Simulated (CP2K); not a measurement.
# GFN1-xTB run of C5H8O2 (acetylacetone (keto form))

Aim: the vertical ionisation energy of C5H8O2 (acetylacetone (keto form)) at GFN1-xTB, from 2 runs. 

Program for the calculation: CP2K 2026.2.

7 further runs of the same task are left out: 4 that didn't finish, 3 set aside as unsound or not needed.

## (1) Starting point

The species is C5H8O2 (15 atoms), meant as a singlet with charge 0. As SMILES, `CC(=O)CC(C)=O`. Geometry: relaxed at PBE0-D4/def2-TZVP. This is one conformer, not always the lowest.

Bond lengths: C1–C2 1.498 Å, C2–O3 1.205 Å, C2–C4 1.523 Å, C4–C5 1.523 Å, C5–C6 1.498 Å, C5–O7 1.205 Å, C1–H8 1.088 Å, C1–H9 1.094 Å, C1–H10 1.094 Å, C4–H11 1.090 Å, C4–H12 1.090 Å, C6–H13 1.088 Å, C6–H14 1.094 Å, C6–H15 1.094 Å. Some angles: C1–C2–O3 123.4°, C1–C2–C4 115.8°, O3–C2–C4 120.7°, C2–C4–C5 107.1°, C4–C5–C6 115.8°, C4–C5–O7 120.7°, C6–C5–O7 123.4°, C2–C1–H8 110.5°, C2–C1–H9 109.3°, C2–C1–H10 109.8°.

## (2) A single-point energy at GFN1-xTB

mol.inp reads:

```
&FORCE_EVAL
  METHOD Quickstep
  &DFT
    ! Quickstep
    &QS
      METHOD XTB
      EPS_DEFAULT 1.0E-10
      &XTB
        GFN_TYPE 1
        CHECK_ATOMIC_CHARGES F
      &END XTB
    &END QS
    &POISSON
      PERIODIC NONE
      POISSON_SOLVER ANALYTIC
    &END POISSON
    &SCF
      SCF_GUESS ATOMIC
      EPS_SCF 1.0E-06
      MAX_SCF 100
      ADDED_MOS 2
      &DIAGONALIZATION
        ALGORITHM STANDARD
      &END DIAGONALIZATION
      &MIXING
        METHOD BROYDEN_MIXING
        ALPHA 0.4
        NBUFFER 8
      &END MIXING
      &SMEAR ON
        METHOD FERMI_DIRAC
        ELECTRONIC_TEMPERATURE [K] 300
      &END SMEAR
    &END SCF
    &PRINT
      &MOMENTS
        PERIODIC F
        REFERENCE COM
        MAX_MOMENT 1
      &END MOMENTS
      &MO ON
        ENERGIES T
        OCCUPATION_NUMBERS T
        NDIGITS 6
        &EACH
          QS_SCF 0
        &END EACH
        ADD_LAST NUMERIC
      &END MO
      &HIRSHFELD OFF
      &END HIRSHFELD
    &END PRINT
  &END DFT
  &SUBSYS
    ! box in angstrom
    &CELL
      ABC 20.1 20.2 20.4
      PERIODIC NONE
    &END CELL
    &COORD
      C      8.738980    11.224395     8.670005
      C      9.938740    10.331165     8.754275
      O     11.024080    10.637655     8.330635
      C      9.728470     9.002405     9.468755
      C     10.011210     9.239575    10.946615
      C     11.434080     9.054175    11.377305
      O      9.134250     9.595335    11.692125
      H      9.021550    12.206385     8.295805
      H      7.999670    10.773615     8.000845
      H      8.266740    11.303175     9.653355
      H      8.696840     8.664975     9.369425
      H     10.425320     8.276615     9.049695
      H     11.570540     9.402575    12.399155
      H     12.100330     9.585885    10.692055
      H     11.695750     7.993615    11.311465
    &END COORD
  &END SUBSYS
&END FORCE_EVAL

&GLOBAL
  PROJECT mol
  RUN_TYPE ENERGY
  PRINT_LEVEL MEDIUM
&END GLOBAL
```

On the command line:

```
$ OMP_NUM_THREADS=1 cp2k.psmp -i mol.inp > mol.out 2>&1
```

The log of the run:

```text
CP2K| version string:                                       CP2K version 2026.2
[...]
 GLOBAL| Method name                                                        CP2K
[...]
 GLOBAL| Run type                                                         ENERGY
[...]
                             - Atoms:                                         15
[...]
                             - Spherical basis functions:                     44
[...]
 Number of electrons:                                                         40
[...]
     1 NoMix/Diag. 0.40E+00    0.0     1.45318352       -23.8570705093 -2.39E+01
[...]
    37 Broy./Diag. 0.40E+00    0.0     0.00000023       -24.2783403703 -2.48E-06
  *** SCF run converged in    37 steps ***
[...]
  Fermi energy:                                                -0.33819543397789
[...]
 TB_DIPOLE| Moment [Debye]         -0.44888042      -1.42677360      -0.69229277
 TB_DIPOLE| Derivative [a.u.]       0.00000000       0.00000000       0.00000000
[...]
 ENERGY| Total FORCE_EVAL ( QS ) energy [hartree]            -24.278340370285783
[...]
```

Run time: 0.4 s. Hardware: 1 thread of Arm Neoverse V1, shared host.

## (3) The doublet cation at the same level

run.inp reads:

```
&GLOBAL
  PROJECT run
  RUN_TYPE ENERGY
  PRINT_LEVEL MEDIUM
&END GLOBAL

&FORCE_EVAL
  METHOD Quickstep
  &DFT
    CHARGE 1
    MULTIPLICITY 2
    LSD T
    &QS
      METHOD XTB
      EPS_DEFAULT 1.0E-10
      &XTB
        GFN_TYPE 1
        CHECK_ATOMIC_CHARGES F
      &END XTB
    &END QS
    &POISSON
      PERIODIC NONE
      POISSON_SOLVER ANALYTIC
    &END POISSON
    ! self-consistent field
    &SCF
      SCF_GUESS ATOMIC
      EPS_SCF 1.0E-06
      MAX_SCF 100
      ADDED_MOS 2
      &DIAGONALIZATION
        ALGORITHM STANDARD
      &END DIAGONALIZATION
      &MIXING
        METHOD BROYDEN_MIXING
        ALPHA 0.4
        NBUFFER 8
      &END MIXING
      &SMEAR ON
        METHOD FERMI_DIRAC
        ELECTRONIC_TEMPERATURE [K] 300
        FIXED_MAGNETIC_MOMENT 1.0
      &END SMEAR
    &END SCF
    ! extra output
    &PRINT
      &MOMENTS
        PERIODIC F
        REFERENCE COM
        MAX_MOMENT 1
      &END MOMENTS
      &MO ON
        ENERGIES T
        OCCUPATION_NUMBERS T
        NDIGITS 6
        &EACH
          QS_SCF 0
        &END EACH
        ADD_LAST NUMERIC
      &END MO
      &HIRSHFELD OFF
      &END HIRSHFELD
    &END PRINT
  &END DFT
  &SUBSYS
    &CELL
      ABC 20.1 20.2 20.4
      PERIODIC NONE
    &END CELL
    &COORD
      C      8.738980    11.224395     8.670005
      C      9.938740    10.331165     8.754275
      O     11.024080    10.637655     8.330635
      C      9.728470     9.002405     9.468755
      C     10.011210     9.239575    10.946615
      C     11.434080     9.054175    11.377305
      O      9.134250     9.595335    11.692125
      H      9.021550    12.206385     8.295805
      H      7.999670    10.773615     8.000845
      H      8.266740    11.303175     9.653355
      H      8.696840     8.664975     9.369425
      H     10.425320     8.276615     9.049695
      H     11.570540     9.402575    12.399155
      H     12.100330     9.585885    10.692055
      H     11.695750     7.993615    11.311465
    &END COORD
  &END SUBSYS
&END FORCE_EVAL
```

On the command line:

```
$ OMP_NUM_THREADS=1 cp2k.psmp -i run.inp > run.out 2>&1
```

The log of the run:

```text
CP2K| version string:                                       CP2K version 2026.2
[...]
 GLOBAL| Method name                                                        CP2K
[...]
 GLOBAL| Run type                                                         ENERGY
[...]
                             - Atoms:                                         15
[...]
                             - Spherical basis functions:                     44
[...]
 Number of electrons:                                                         20
[...]
     1 NoMix/Diag. 0.40E+00    0.0     0.75932362       -23.1315999765 -2.31E+01
[...]
    74 Broy./Diag. 0.40E+00    0.0     0.00000044       -23.7097848218  5.95E-06
  *** SCF run converged in    74 steps ***
[...]
  Fermi energy:                                                -0.62657151703369
[...]
 TB_DIPOLE| Moment [Debye]         -0.50661900      -1.61079078      -0.78270312
 TB_DIPOLE| Derivative [a.u.]       0.00000000       0.00000000       0.00000000
[...]
 ENERGY| Total FORCE_EVAL ( QS ) energy [hartree]            -23.709784821770185
[...]
```

It took 0.56 s on 1 thread of Arm Neoverse V1, shared host.

## (4) Results

At GFN1-xTB:

| quantity | value |
| --- | --- |
| singlet C5H8O2: total energy | -24.27834 Eh |
| singlet C5H8O2: dipole moment (from atomic charges alone) | 1.65 D |
| singlet C5H8O2: HOMO energy | -12.37 eV |
| singlet C5H8O2: LUMO energy | -8.32 eV |
| singlet C5H8O2: HOMO–LUMO gap | 4.05 eV |
| singlet C5H8O2: dispersion energy | -14.62 kJ/mol |
| doublet cation: total energy | -23.70978 Eh |
| doublet cation: HOMO energy (highest over α and β) | -18.53 eV |
| doublet cation: LUMO energy (lowest over α and β) | -18.53 eV |
| doublet cation: dispersion energy | -14.62 kJ/mol |
| vertical ionisation energy (to the doublet cation) | 15.471 eV |

**Reading.** The vertical ionisation energy comes to 15.47 eV (1493 kJ/mol). xTB total energies overstate such differences by several eV unless an empirical shift is taken off; none is applied here. The dipole (singlet C5H8O2) comes from point charges on the atoms alone, without atomic dipoles, so it is partial.
